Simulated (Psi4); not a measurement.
# One shape, several levels: doublet InCl2F+

Wanted: a comparison of 4 runs (UBLYP/def2-SVP, UM06-L/def2-SVP, UPBE0/def2-SVP, UTPSS/def2-SVP) of doublet InCl2F+. 

The calculation is run with Psi4 1.11.

22 further runs of the same task are left out: 19 that didn't finish, 3 set aside as unsound or not needed.

### Step 1. Starting point

The species is InCl2F+ (4 atoms), meant as a doublet with charge +1. SMILES of the parent species: `[F][In]([Cl])[Cl]`. The coordinates come from a PBE0-D4/def2-TZVP relaxation. That shape belongs to the parent species and isn't relaxed for this state.

Bond lengths: F1–In2 1.926 Å, In2–Cl3 2.285 Å, In2–Cl4 2.285 Å. Angles: F1–In2–Cl3 117.6°, F1–In2–Cl4 117.6°, Cl3–In2–Cl4 124.8°.

### Step 2. Energy and gradient at UBLYP/def2-SVP (core potential) (run 1)

The input, cl2fin.in:

```
memory 2.2 GB

molecule system {
  1 2
  F      0.43633776     1.87479729     3.17266119
  In     0.03609377     0.01738548     0.06727425
  Cl     2.26804929    -3.65340752    -0.37000838
  Cl    -2.63560103     1.64727426    -2.90828851
  units bohr
  symmetry c1
}

set basis def2-SVP
set reference uks
set puream true
set e_convergence 1e-09
set d_convergence 1e-08
set scf_type pk
set dft_radial_points 99
set dft_spherical_points 590
set maxiter 100

energy_value, wavefunction = gradient("blyp", return_wfn=True)
oeprop(wavefunction, "WIBERG_LOWDIN_INDICES", "MAYER_INDICES", "LOWDIN_CHARGES")
```

Launch:

```
$ psi4 -n 1 cl2fin.in cl2fin.out
```

cl2fin.out:

```text
[...]
    !!!  WARNING: ECP capability is in beta. Please check occupations closely.  !!!
[...]
  Running in c1 symmetry.
[...]
  Nuclear repulsion =  299.904224818262151
[...]
  Multiplicity = 2
[...]
  Nalpha       = 32
  Nbeta        = 31
[...]
    Number of basis functions: 76
[...]
   @UKS iter   1: -1209.50615324595333   -4.58114e-01   7.64646e-03 ADIIS/DIIS
[...]
   @UKS iter  38: -1209.65804301334106   -2.72848e-12   7.93675e-09 DIIS
[...]
   @S^2 Observed:                7.515468055E-01
[...]
    Orbital Energies [Eh]
    ---------------------
    Alpha Occupied:
       1A   -100.981638     2A   -100.981631     3A    -24.487916
       4A     -9.446488     5A     -9.446482     6A     -7.282687
       7A     -7.282672     8A     -7.280793     9A     -7.280789
      10A     -7.272800    11A     -7.272792    12A     -4.768784
      13A     -3.212521    14A     -3.208562    15A     -3.205529
      16A     -1.224423    17A     -1.025093    18A     -1.020295
      19A     -0.973941    20A     -0.970871    21A     -0.964600
      22A     -0.950295    23A     -0.946583    24A     -0.648238
      25A     -0.581960    26A     -0.575877    27A     -0.546425
      28A     -0.543306    29A     -0.542134    30A     -0.537276
      31A     -0.526734    32A     -0.525812
[...]
  @UKS Final Energy: -1209.65804301334106
   => Energetics <=
    Nuclear Repulsion Energy =            299.9042248182621506
    One-Electron Energy =               -2327.5770012080520246
    Two-Electron Energy =                 901.3680499546139799
    DFT Exchange-Correlation Energy =     -83.3533165781652627
    Empirical Dispersion Energy =           0.0000000000000000
    VV10 Nonlocal Energy =                  0.0000000000000000
    Total Energy =                      -1209.6580430133410573
[...]
 Multipole Moments:
 ------------------------------------------------------------------------------------
     Multipole            Electronic (a.u.)      Nuclear  (a.u.)        Total (a.u.)
 ------------------------------------------------------------------------------------
 L = 1.  Multiply by 2.5417464519 to convert [e a0] to [Debye]
 Dipole X            :          1.3269444           -1.4328124           -0.1058680
 Dipole Y            :          6.1594861           -6.6504950           -0.4910089
 Dipole Z            :         10.3020278          -11.1229823           -0.8209545
 Magnitude           :                                                    0.9624261
[...]
  -Total Gradient:
     Atom            X                  Y                   Z
    ------   -----------------  -----------------  -----------------
       1       -0.002619555112    -0.012160600688    -0.020331003871
       2       -0.001159702462    -0.005423835948    -0.009053508857
       3       -0.017663322956     0.029916949359     0.004556690110
       4        0.021437797149    -0.012354673419     0.024790782027
[...]
```

It took 18 s on 1 thread of Intel Xeon 6975P-C (Granite Rapids), shared host; peak memory 0.61 GiB.

### Step 3. Energy and gradient at UM06-L/def2-SVP (core potential) (run 2)

The input, job.py:

```python
import psi4

psi4.set_memory(2200000000)
psi4.set_num_threads(1)
psi4.core.set_output_file('output.dat', False)

geom = psi4.geometry("""
1 2
F      0.43633776     1.87479729     3.17266119
In     0.03609377     0.01738548     0.06727425
Cl     2.26804929    -3.65340752    -0.37000838
Cl    -2.63560103     1.64727426    -2.90828851
units bohr
symmetry c1
no_reorient
no_com
""")

psi4.set_options({
    'basis': 'def2-SVP',
    'reference': 'uks',
    'puream': True,
    'e_convergence': 1e-09,
    'd_convergence': 1e-08,
    'scf_type': 'pk',
    'dft_radial_points': 99,
    'dft_spherical_points': 590,
    'maxiter': 100,
})

e = psi4.gradient("m06-l")
print('gradient / Eh bohr^-1')
print(e.np.round(6))
```

Launch:

```
$ python job.py
```

output.dat:

```text
[...]
    !!!  WARNING: ECP capability is in beta. Please check occupations closely.  !!!
[...]
  Running in c1 symmetry.
[...]
  Nuclear repulsion =  299.904224818262151
[...]
  Multiplicity = 2
[...]
  Nalpha       = 32
  Nbeta        = 31
[...]
    Number of basis functions: 76
[...]
   @UKS iter   1: -1209.68795304540390   -5.37285e-01   7.60572e-03 DIIS/ADIIS
[...]
   @UKS iter  73: -1209.84715186252015   -5.45697e-12   6.15755e-09 DIIS
[...]
   @S^2 Observed:                7.523552031E-01
[...]
    Orbital Energies [Eh]
    ---------------------
    Alpha Occupied:
       1A   -101.421835     2A   -101.421824     3A    -24.696837
       4A     -9.688525     5A     -9.688518     6A     -7.399861
       7A     -7.399849     8A     -7.396965     9A     -7.396958
      10A     -7.389788    11A     -7.389779    12A     -4.889443
      13A     -3.311928    14A     -3.304933    15A     -3.301637
      16A     -1.316026    17A     -1.074380    18A     -1.069500
      19A     -1.017360    20A     -1.014159    21A     -1.008760
      22A     -0.995099    23A     -0.990856    24A     -0.669277
      25A     -0.608848    26A     -0.600043    27A     -0.571930
      28A     -0.568811    29A     -0.566674    30A     -0.564412
      31A     -0.554100    32A     -0.553287
[...]
  @UKS Final Energy: -1209.84715186252015
   => Energetics <=
    Nuclear Repulsion Energy =            299.9042248182621506
    One-Electron Energy =               -2327.6519974627062766
    Two-Electron Energy =                 901.5189629775040885
    DFT Exchange-Correlation Energy =     -83.6183421955801833
    Empirical Dispersion Energy =           0.0000000000000000
    VV10 Nonlocal Energy =                  0.0000000000000000
    Total Energy =                      -1209.8471518625201497
[...]
 Multipole Moments:
 ------------------------------------------------------------------------------------
     Multipole            Electronic (a.u.)      Nuclear  (a.u.)        Total (a.u.)
 ------------------------------------------------------------------------------------
 L = 1.  Multiply by 2.5417464519 to convert [e a0] to [Debye]
 Dipole X            :          1.4570939           -1.5633706           -0.1062767
 Dipole Y            :         16.2231589          -16.8659947           -0.6428358
 Dipole Z            :         24.7275896          -25.7643372           -1.0367476
 Magnitude           :                                                    1.2244910
[...]
  -Total Gradient:
     Atom            X                  Y                   Z
    ------   -----------------  -----------------  -----------------
       1       -0.001669564158    -0.007752721813    -0.012960781586
       2       -0.001511295943    -0.007047941765    -0.011770717625
       3       -0.014270103149     0.024557117571     0.004171464320
       4        0.017454626351    -0.009740390949     0.020587921787
[...]
```

The script printed:

```text
gradient / Eh bohr^-1
[[-0.00167  -0.007753 -0.012961]
 [-0.001511 -0.007048 -0.011771]
 [-0.01427   0.024557  0.004171]
 [ 0.017455 -0.00974   0.020588]]
```

Run time: 53 s. Hardware: 1 thread of Intel Xeon 6975P-C (Granite Rapids), shared host; peak memory 1.1 GiB.

Run 3 isn't shown in full; the table further down has it.

### Step 4. Energy and gradient at UTPSS/def2-SVP (core potential) (run 4)

The input, cl2fin.dat:

```
memory 2200 mb

molecule {
  1 2
  F
  In 1 r2
  Cl 2 r3 1 a3
  Cl 2 r4 1 a4 3 d4

  r2 = 1.926496
  r3 = 2.285137
  a3 = 117.59728
  r4 = 2.285192
  a4 = 117.59429
  d4 = -179.99539
  symmetry c1
}

set {
  basis                def2-SVP
  reference            uks
  puream               true
  e_convergence        1e-09
  d_convergence        1e-08
  scf_type             pk
  dft_radial_points    99
  dft_spherical_points 590
  maxiter              100
}

e_tot, wfn = gradient("tpss", return_wfn=True)
oeprop(wfn, "LOWDIN_CHARGES", "MULLIKEN_CHARGES", "DIPOLE")
print_variables()
```

Launch:

```
$ psi4 cl2fin.dat cl2fin.out -n 1
```

cl2fin.out:

```text
[...]
    !!!  WARNING: ECP capability is in beta. Please check occupations closely.  !!!
[...]
  Running in c1 symmetry.
[...]
  Nuclear repulsion =  299.904196486732303
[...]
  Multiplicity = 2
[...]
  Nalpha       = 32
  Nbeta        = 31
[...]
    Number of basis functions: 76
[...]
   @UKS iter   1: -1209.56065699590181   -5.82427e-01   7.04752e-03 ADIIS/DIIS
[...]
   @UKS iter  33: -1209.67979198725038   -1.13687e-12   5.92264e-09 DIIS
[...]
   @S^2 Observed:                7.518907905E-01
[...]
    Orbital Energies [Eh]
    ---------------------
    Alpha Occupied:
       1A   -101.249342     2A   -101.249334     3A    -24.617205
       4A     -9.521528     5A     -9.521522     6A     -7.306200
       7A     -7.306187     8A     -7.303902     9A     -7.303897
      10A     -7.296072    11A     -7.296064    12A     -4.806236
      13A     -3.243884    14A     -3.239162    15A     -3.236216
      16A     -1.260617    17A     -1.047410    18A     -1.042351
      19A     -0.988447    20A     -0.985475    21A     -0.979506
      22A     -0.967322    23A     -0.963858    24A     -0.660721
      25A     -0.597139    26A     -0.590656    27A     -0.563288
      28A     -0.557091    29A     -0.557081    30A     -0.551685
      31A     -0.541323    32A     -0.540710
[...]
  @UKS Final Energy: -1209.67979198725038
   => Energetics <=
    Nuclear Repulsion Energy =            299.9041964867323031
    One-Electron Energy =               -2327.3592356834315069
    Two-Electron Energy =                 901.1497832508189276
    DFT Exchange-Correlation Energy =     -83.3745360413701917
    Empirical Dispersion Energy =           0.0000000000000000
    VV10 Nonlocal Energy =                  0.0000000000000000
    Total Energy =                      -1209.6797919872503826
[...]
  -Total Gradient:
     Atom            X                  Y                   Z
    ------   -----------------  -----------------  -----------------
       1       -0.000000641156    -0.000000721102     0.017863225154
       2       -0.000000636615    -0.000009799600     0.011976338773
       3       -0.000000400564     0.025530600922    -0.014895429473
       4        0.000001652837    -0.025520068804    -0.014887457488
[...]
 Multipole Moments:
 ------------------------------------------------------------------------------------
     Multipole            Electronic (a.u.)      Nuclear  (a.u.)        Total (a.u.)
 ------------------------------------------------------------------------------------
 L = 1.  Multiply by 2.5417464519 to convert [e a0] to [Debye]
 Dipole X            :          0.0018948           -0.0018540            0.0000408
 Dipole Y            :         -0.0011086            0.0011830            0.0000744
 Dipole Z            :        -12.1220242           13.0385119            0.9164877
 Magnitude           :                                                    0.9164877
[...]
  Mulliken Charges: (a.u.)
   Center  Symbol    Alpha    Beta     Spin     Total
       1     F     4.70404  4.54447  0.15956 -0.24851
       2    IN     9.98229 10.03687 -0.05458  0.98084
       3    CL     8.65682  8.20935  0.44747  0.13383
       4    CL     8.65685  8.20931  0.44754  0.13384
   Total alpha = 32.00000, Total beta = 31.00000, Total charge =  1.00000
  Lowdin Charges: (a.u.)
   Center  Symbol    Alpha    Beta     Spin     Total
       1     F     4.63987  4.47842  0.16144 -0.11829
       2    IN    10.28222 10.32204 -0.03982  0.39574
[...]
```

Run time: 40 s. Hardware: 1 thread of Intel Xeon 6975P-C (Granite Rapids), shared host; peak memory 1.1 GiB.

### Step 5. Overview of the runs

```csv
run,level,energy (Eh),HOMO energy (eV),LUMO energy (eV),⟨S²⟩,wall time
1,UBLYP/def2-SVP (core potential),-1209.658043,-14.12,-14.05,0.752,18 s
2,UM06-L/def2-SVP (core potential),-1209.847152,-14.68,-14.61,0.752,53 s
3,UPBE0/def2-SVP (core potential),-1209.294247,-15.21,-14.06,0.758,16 s
4,UTPSS/def2-SVP (core potential),-1209.679792,-14.41,-14.33,0.752,40 s
```

### Step 6. Results

| quantity | value |
| --- | --- |
| run 4: total energy | -1209.67979 Eh |
| run 4: HOMO energy (highest over α and β) | -14.41 eV |
| run 4: LUMO energy (lowest over α and β) | -14.33 eV |
| run 4: ⟨S²⟩ | 0.752 |
| run 4: largest force on an atom | 1.520 eV/Å |

**Reading.** Totals of different functionals can't be ranked against each other. All runs together took 2.1 min, the longest 53 s.
